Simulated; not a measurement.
# CrTe2: the cost of one run

Computed with an electronic-structure code (DFT PBE+U (U_eff = 3.7 eV on Cr 3d), scalar-relativistic, plane waves, PAW, unless a step's input says otherwise).

These runs use a low cutoff (300 eV) and a coarse mesh on purpose, to show what cheap settings give: their numbers aren't properties of the material.

The runs add the D3(BJ) dispersion term to the functional named.

### 1 The starting structure

Symmetry: P-3m1, No. 164, trigonal system. Conventional cell: a = 3.863 Å, b = 3.863 Å, c = 6.200 Å, α = 90.00°, β = 90.00°, γ = 120.00°. Around Cr (site symmetry -3m) lie 6 Te at 2.71 Å. Around Te (site symmetry 3m) lie 3 Cr at 2.71 Å.

Structure file:

```
Cr Te
1.0
     3.86326    0.00000    0.00000
    -1.93163    3.34568    0.00000
     0.00000    0.00000    6.19955
Cr Te
1 2
Direct
  0.00000 0.00000 0.50000
  0.33333 0.66667 0.25212
  0.66667 0.33333 0.74788
```

The moments start at Cr 2.00 μB.

### 2 First run, at the start cell

Contents of input.yaml:

```yaml
crystal:
  lattice:
    - [3.8632595901, 0.0, 0.0]
    - [-1.9316297951, 3.3456809465, 0.0]
    - [0.0, 0.0, 6.1995532122]
  atoms:
    - { symbol: Cr, position: [0.0, 0.0, 0.5], spin: 2.0 }
    - { symbol: Te, position: [0.33333333, 0.66666667, 0.25212453] }
    - { symbol: Te, position: [0.66666667, 0.33333333, 0.74787547] }
basis:
  ecutwfc: 300
  ecutrho_ratio: 4
kpoints:
  mp_grid: { grid: [4, 4, 3] }
hamiltonian:
  xc: pbe
  hubbard: { sites: [{ species: Cr, l: d, u_eff: 3.7 }] }
  dispersion: d3bj
scf:
  occupations: { method: gaussian, width: 0.05 }
output:
  forces: true
  stress: true
  eigenvalues: true
  populations: true
  hubbard: { sites: [{ species: Cr, l: d }] }
magnetization:
  spin_polarized: true
```

Launch:

```sh
> dft run input.yaml --threads 2 --pin off --max-ram 5120MiB --backend cpu --events-out ev --progress --plain --runs-dir out
```

What time and memory should one allow on 2 threads of Arm Neoverse V1, shared host?

About 21 s, with a peak of 0.45 GiB.
